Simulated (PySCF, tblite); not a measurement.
# C3H9FGeO: geometry, infrared bands and NMR shifts

What infrared bands and NMR shifts should C3H9FGeO (`CO[C@H](F)[CH2][GeH3]`) show?

The runs use tblite 0.8.0 and PySCF 2.14.0, with density-fitted response routines of our own; the level of theory stands in each step. All values are computed, except where a source is named. Atoms count from 0, in the outputs and in this text.

## (1) The starting structure

15 atoms, charge 0, multiplicity 1; geometry from: force field or distance geometry start.

Bonds of the start (Å): C0–O1 1.42, O1–C2 1.42, C2–F3 1.37, C2–C4 1.53, C4–Ge5 1.96, C0–H6 1.12, C0–H7 1.11, C0–H8 1.11, C2–H9 1.12, C4–H10 1.11, C4–H11 1.12, Ge5–H12 1.54, Ge5–H13 1.55, Ge5–H14 1.56.

## (2) Geometry optimisation with GFN2-xTB

Job settings and geometry (Å):

```
{"job": {"kind": "relax", "xc": "GFN2-xTB", "basis": "xTB"}, "charge": 0, "multiplicity": 1}
C      2.021600     1.140200     0.197700
O      1.060300     0.358000    -0.494300
C      0.505100    -0.590200     0.408200
F      1.409200    -1.586600     0.662200
C     -0.739700    -1.211300    -0.232800
Ge    -2.143000     0.124300    -0.509200
H      1.524900     1.768400     0.976900
H      2.825200     0.523800     0.649100
H      2.492900     1.829600    -0.527800
H      0.180000    -0.117500     1.371600
H     -1.141100    -2.012200     0.415700
H     -0.474300    -1.659200    -1.219600
H     -3.384500    -0.550200    -1.131500
H     -1.612500     1.239300    -1.451100
H     -2.528700     0.751500     0.863100
```

Launch:

```sh
OMP_NUM_THREADS=1 python probes_run.py task.json out
```

The driver reads the jobs from task.json and runs them one after another.

Log:

```text
step      E/eV     max force
  0    -591.03432    1.857
  1    -591.16195    0.736
  2    -591.21976    0.433
  3    -591.23660    0.352
  4    -591.25298    0.231
  5    -591.25769    0.228
  6    -591.26316    0.196
  7    -591.26663    0.220
  8    -591.27043    0.185
  9    -591.27344    0.168
 10    -591.27652    0.136
 11    -591.27945    0.139
 12    -591.28227    0.160
 13    -591.28469    0.148
 14    -591.28693    0.119
 15    -591.28914    0.132
 16    -591.29127    0.141
 17    -591.29316    0.128
 18    -591.29490    0.099
 19    -591.29672    0.103
 20    -591.29860    0.116
 21    -591.30021    0.104
 22    -591.30159    0.110
 23    -591.30306    0.115
 24    -591.30464    0.103
 25    -591.30619    0.096
 26    -591.30744    0.078
 27    -591.30833    0.078
 28    -591.30905    0.077
 29    -591.30983    0.067
 30    -591.31089    0.092
 31    -591.31225    0.105
 32    -591.31380    0.093
 33    -591.31549    0.088
 34    -591.31702    0.105
 35    -591.31838    0.107
 36    -591.32030    0.122
 37    -591.32246    0.106
 38    -591.32431    0.126
 39    -591.32593    0.139
 40    -591.32761    0.158
 41    -591.32968    0.120
 42    -591.33420    0.122
 43    -591.33784    0.115
 44    -591.34071    0.158
 45    -591.34299    0.135
 46    -591.34618    0.155
 47    -591.35219    0.163
 48    -591.35650    0.123
 49    -591.35867    0.079
 50    -591.35932    0.104
 51    -591.36005    0.099
 52    -591.36101    0.080
 53    -591.36348    0.098
 54    -591.36421    0.054
 55    -591.36475    0.029
 56    -591.36492    0.033
 57    -591.36507    0.029
 58    -591.36520    0.023
 59    -591.36528    0.020
 60    -591.36535    0.018
 61    -591.36542    0.018
 62    -591.36550    0.023
 63    -591.36559    0.024
 64    -591.36568    0.022
 65    -591.36576    0.020
 66    -591.36583    0.018
 67    -591.36589    0.018
 68    -591.36594    0.020
 69    -591.36602    0.027
 70    -591.36612    0.032
 71    -591.36621    0.027
 72    -591.36627    0.015
 73    -591.36632    0.015
 74    -591.36636    0.017
 75    -591.36641    0.022
 76    -591.36645    0.018
 77    -591.36648    0.012
 78    -591.36651    0.011
 79    -591.36654    0.013
 80    -591.36657    0.014
 81    -591.36659    0.010
```

Along the way: (not every step is listed)

```tsv
step	energy from step 0 (eV)	largest force (eV/Å)
0	0.0000	1.8569
1	-0.1276	0.7364
2	-0.1854	0.4329
3	-0.2023	0.3517
4	-0.2187	0.2308
5	-0.2234	0.2278
6	-0.2288	0.1955
7	-0.2323	0.2205
8	-0.2361	0.1851
14	-0.2526	0.1187
20	-0.2643	0.1158
26	-0.2731	0.0782
32	-0.2795	0.0930
38	-0.2900	0.1257
44	-0.3064	0.1580
50	-0.3250	0.1042
56	-0.3306	0.0331
62	-0.3312	0.0229
68	-0.3316	0.0196
74	-0.3320	0.0167
76	-0.3321	0.0180
77	-0.3322	0.0122
78	-0.3322	0.0110
79	-0.3322	0.0130
80	-0.3323	0.0145
81	-0.3323	0.0096
```

Close pairs (by a distance rule), those that changed most:

```tsv
bond	before (Å)	after (Å)	change (Å)
Ge5–H13	1.553	1.486	-0.067
Ge5–H14	1.557	1.493	-0.065
O1–C2	1.422	1.376	-0.045
Ge5–H12	1.544	1.502	-0.042
C4–H11	1.116	1.089	-0.026
C2–C4	1.532	1.508	-0.023
C0–H6	1.117	1.095	-0.022
C0–H8	1.106	1.087	-0.019
```

The final coordinates are the input of the step that follows.

## (3) Vibrational analysis with GFN2-xTB

Job settings and geometry (Å):

```
{"job": {"kind": "ir", "xc": "GFN2-xTB", "basis": "xTB"}, "charge": 0, "multiplicity": 1}
C      1.824665     1.223301     0.281128
O      0.712492     0.487997    -0.190229
C      0.468292    -0.694289     0.471059
F      1.552871    -1.545085     0.310716
C     -0.779469    -1.299380    -0.122554
Ge    -1.929613     0.207059    -0.671457
H      1.706287     1.465248     1.342770
H      2.749942     0.659189     0.138971
H      1.856055     2.137643    -0.305497
H      0.396556    -0.540441     1.563047
H     -1.258094    -1.971636     0.586507
H     -0.498757    -1.881763    -0.999435
H     -3.294808    -0.331135    -0.990887
H     -1.420236     0.905173    -1.879779
H     -2.090598     1.186108     0.443727
```

Log:

```text
mode    cm-1     km/mol
  1      56.6      3.75
  2     110.7      2.13
  3     141.5      4.68
  4     185.5      4.55
  5     204.2      3.51
  6     274.3      4.74
  7     309.9     12.89
  8     470.9     38.49
  9     493.3     47.32
 10     539.1      4.08
 11     556.4     22.60
 12     666.8     52.15
 13     771.8     90.41
 14     776.4    319.41
 15     855.9    113.67
 16     871.6    127.24
 17     914.4     90.30
 18     963.9    160.63
 19    1065.4     20.25
 20    1122.2      4.68
 21    1133.7     34.26
 22    1138.5     87.19
 23    1181.5      4.02
 24    1211.8     52.37
 25    1312.4     46.57
 26    1318.5     19.21
 27    1399.0      1.46
 28    1445.2      3.71
 29    1459.9      5.73
 30    1476.4      6.85
 31    1986.4    208.94
 32    2068.9    430.40
 33    2127.0    381.98
 34    2822.3     77.17
 35    2934.1     38.11
 36    2968.1     23.25
 37    2989.1     24.51
 38    3000.7     17.83
 39    3044.7      9.89
```

The strongest bands and the atoms that carry them (share of the mass-weighted mode):

```tsv
cm⁻¹	km/mol	atoms
772	90.4	C4 28 %, H11 22 %, H10 21 %
776	319.4	H14 37 %, H13 28 %, H12 27 %
856	113.7	H14 44 %, H13 35 %, H12 18 %
872	127.2	H12 48 %, H13 27 %, H14 19 %
964	160.6	C2 48 %, H10 12 %, O1 11 %, H8 11 %
1986	208.9	H12 73 %, H14 18 %
2069	430.4	H14 68 %, H12 24 %
2127	382.0	H13 85 %, H14 12 %
```

## (4) Nuclear shieldings: PBE0/pcSseg-1

The job, as its differences from that of step 3:

```diff
@@ -1,2 +1,2 @@
-{"job": {"kind": "ir", "xc": "GFN2-xTB", "basis": "xTB"}, "charge": 0, "multiplicity": 1}
+{"job": {"kind": "nmr", "xc": "PBE0", "basis": "pcSseg-1"}, "charge": 0, "multiplicity": 1}
 C      1.824665     1.223301     0.281128
```

Level: GIAO PBE0/pcSseg-1 NMR shielding, non-relativistic, gas phase.

Log:

```text
coarse grid: 55688 points
cycle   1  E = -2370.8363133195  dE = -6.522e-02  |g| = 1.072e+00  |ddm| = 3.344e+00
cycle   2  E = -2370.7545951809  dE =  8.172e-02  |g| = 1.249e+00  |ddm| = 1.229e+00
cycle   3  E = -2370.9501328366  dE = -1.955e-01  |g| = 1.449e-01  |ddm| = 7.916e-01
cycle   4  E = -2370.9530413659  dE = -2.909e-03  |g| = 5.820e-02  |ddm| = 1.026e-01
cycle   5  E = -2370.9534694483  dE = -4.281e-04  |g| = 8.465e-03  |ddm| = 3.849e-02
cycle   6  E = -2370.9534809804  dE = -1.153e-05  |g| = 3.688e-03  |ddm| = 8.575e-03
cycle   7  E = -2370.9534829083  dE = -1.928e-06  |g| = 6.283e-04  |ddm| = 2.458e-03
final grid: 117824 points
cycle   8  E = -2370.9534872247  dE =  6.867e-09  |g| = 8.589e-04  |ddm| = 1.591e-03
cycle   9  E = -2370.9534870817  dE =  1.431e-07  |g| = 1.283e-03  |ddm| = 1.324e-03
cycle  10  E = -2370.9534873489  dE = -2.672e-07  |g| = 7.564e-05  |ddm| = 7.984e-04
cycle  11  E = -2370.9534873501  dE = -1.224e-09  |g| = 2.107e-05  |ddm| = 8.052e-05
cycle  12  E = -2370.9534873501  dE = -5.184e-11  |g| = 2.328e-06  |ddm| = 1.214e-05
converged SCF energy = -2370.9534873501

GIAO shielding tensors (ppm)
atom      isotropic    diamagn.    paramagn.     s11        s22        s33       span
  0 C      129.638     243.414    -113.776     95.203    109.123    184.590     89.387
  1 O      243.391     401.551    -158.160    169.680    267.931    292.563    122.883
  2 C       71.221     242.387    -171.166     45.764     71.659     96.239     50.475
  3 F      315.029     474.958    -159.929    250.462    315.220    379.404    128.942
  4 C      165.579     253.636     -88.057    138.278    161.354    197.104     58.825
  5 Ge    1583.406    2754.951   -1171.544   1521.219   1565.782   1663.219    142.000
  6 H       28.512      29.091      -0.579     24.501     26.120     34.913     10.412
  7 H       27.757      28.501      -0.744     23.109     25.885     34.276     11.167
  8 H       27.970      28.942      -0.971     23.724     25.803     34.384     10.660
  9 H       26.341      31.128      -4.787     23.719     26.303     29.000      5.281
 10 H       30.151      30.280      -0.128     25.150     28.264     37.041     11.891
 11 H       29.881      31.012      -1.131     25.667     28.469     35.506      9.839
 12 H       28.356      28.715      -0.359     21.537     22.562     40.968     19.431
 13 H       28.116      29.770      -1.654     20.927     24.172     39.249     18.322
 14 H       28.393      29.688      -1.296     21.673     24.153     39.353     17.680
```

Run time: 53 s. Hardware: 1 thread of Arm Neoverse N1, shared host; peak memory 0.83 GiB.

Shifts follow as δ = σ(reference) − σ, with reference shieldings (ppm) from runs at the same level and on the same kind of geometry: 1H TMS 31.72, 13C TMS 186.9, 19F CFCl3 170.9, 17O H2O 336.1, 73Ge GeMe4 1331. The references are single molecules in the gas phase, so shifts against H2O, NH3, PH3, H3PO4 or CFCl3 are not on the usual liquid scales and can be off by tens of ppm. Atoms listed in one row are averaged.

```tsv
atoms	environment	σ (ppm)	δ (ppm)
C2	sp3 CH bonded to F and O	71.2	115.7
C0	methyl carbon bonded to O	129.6	57.3
C4	sp3 CH2 bonded to Ge	165.6	21.3
H9	hydrogen on an sp3 CH bonded to F and O	26.34	5.38
H6, H7, H8	hydrogen on a methyl carbon bonded to O	28.08	3.64
H12, H13, H14	hydrogen on a germanium bonded to C	28.29	3.43
H11	hydrogen on an sp3 CH2 bonded to Ge	29.88	1.84
H10	hydrogen on an sp3 CH2 bonded to Ge	30.15	1.57
O1	ether oxygen	243.4	92.7
F3	fluorine on an sp3 carbon	315.0	-144.1
Ge5	germanium bonded to C, 3 H	1583	-252
```

Charges from the same density, by scheme (e):

```tsv
atoms	Mulliken	IAO	Hirshfeld	ESP fit
C0	-0.02	-0.21	-0.04	-0.34
O1	-0.53	-0.37	-0.11	-0.18
C2	0.46	0.36	0.12	0.38
F3	-0.34	-0.34	-0.13	-0.27
C4	-0.50	-0.53	-0.16	-0.50
Ge5	0.26	0.50	0.29	0.36
```

Mayer bond orders: C0–O1 0.89, O1–C2 0.98, C2–F3 0.89, C2–C4 1.00, C4–Ge5 0.91.

The fields below are evaluated on a grid from the run's orbitals.

Frontier orbitals at PBE0/pcSseg-1, with the share of their density that lies nearest to each atom:

```tsv
orbital	energy (eV)	lies on
HOMO	-8.29	O1 46 %; C4 8 %; H9, H12 about 8 % each
LUMO	1.32	H9, H10, H14 about 14 % each; H12, H13 about 9 % each; H6, H11 about 6 % each
```

ELF in a plane through or near 6 of the atoms.

Ten even steps from ' ' (0.00) to '@' (1.00):
```
                                                        
                                                        
                                                        
                    ::----::                            
                  ::++####==    ..--::..                
                  ==%%%%%%++  ..++##**--                
                  --######==++++**%%##--                
            --::    ..==++..@@++====++::                
          --%%@@**    ::==--@@++--++++::    ..          
          ++%%@@%%++::++%%##==**%%@@**----**%%**..      
          ::++##++::####++##..::--::::::%%@@@@@@##      
            ..--..==++##%%%%......****::%%@@@@@@%%      
            ..**%%##==::**##  ....**##::%%@@@@@@%%      
            ==@@@@@@**  ::::  ::--....::**@@@@@@==      
            ++@@@@@@**        ..----::....::--::        
            ..++%%##--          ......                  
                                                        
                                                        
                                                        
                                                        
```
The map spans 11.9 Å across and 9.0 Å up, centred on the molecule. Atoms in the plane (x, y in Å): C0 (-2.1, -0.6), O1 (-0.8, -0.3), C2 (-0.3, 0.9), C4 (1.2, 1.0), Ge5 (1.9, -0.9), H12 (3.4, -0.8).

log10 of the density (e/Å³) in the same plane.

Ten even steps from '0' (-4.0) to '9' (1.8):
```
0000000000000000000000000000
0000000000000000000000000000
0000000001233211111100000000
0000000013444432332210000000
0000000134566544444321000000
0000000135677645555431000000
0000012235677666666432100000
0000123444567777976533210000
0001234555567877876543321000
0001245666667766666554432100
0001245677778755677666543210
0001235679777755799767653210
0000234677666655699766543210
0000134566544445666655543100
0000123455433334555444322100
0000012344322233444333221000
0000001222211122333222110000
0000000011000011222111000000
0000000000000000000000000000
0000000000000000000000000000
```
The map spans 11.9 Å across and 9.0 Å up, centred on the molecule. Atoms in the plane (x, y in Å): C0 (-2.1, -0.6), O1 (-0.8, -0.3), C2 (-0.3, 0.9), C4 (1.2, 1.0), Ge5 (1.9, -0.9), H12 (3.4, -0.8).

On the surface of density 0.002 e/bohr³ the electrostatic potential runs from -1.00 V near F3 to 0.93 V near H9.

## (5) What came out

| quantity | value |
| --- | --- |
| strongest single infrared mode (GFN2-xTB) | 2069 cm⁻¹, 430 km/mol |
| zero-point energy (GFN2-xTB) | 69.1 kcal/mol |
| 13C shifts against TMS (PBE0/pcSseg-1) | 115.7, 57.3, 21.3 ppm |
| 1H shifts against TMS (PBE0/pcSseg-1, means over atoms taken as alike) | 5.38, 3.64, 3.43, 1.84, 1.57 ppm |
| 17O shifts against H2O (PBE0/pcSseg-1) | 92.7 ppm |
| 19F shifts against CFCl3 (PBE0/pcSseg-1) | -144.1 ppm |
| 73Ge shifts against GeMe4 (PBE0/pcSseg-1) | -252 ppm |
| surface potential, least and greatest | -1.00 V and 0.93 V |

Relaxing lowered the energy by 0.332 eV in 81 steps; the close pair that moved most is Ge5–H13, from 1.553 to 1.486 Å. All 39 modes are real, so the xTB geometry is a minimum. The strongest single mode, at 2069 cm⁻¹, moves mainly H14. GFN2-xTB is a fitted tight-binding method: band positions and strengths are rough. Its intensities can rank the bands wrongly. The most deshielded hydrogen is H9 (hydrogen on an sp3 CH bonded to F and O), at 5.38 ppm: its carbon carries F and O, hence the downfield position. At PBE0/pcSseg-1: The largest span, 142 ppm, is at Ge5, where the paramagnetic term is -1172 ppm. Spin-orbit coupling is left out, which matters for shieldings and couplings at and beside the heavy atoms.
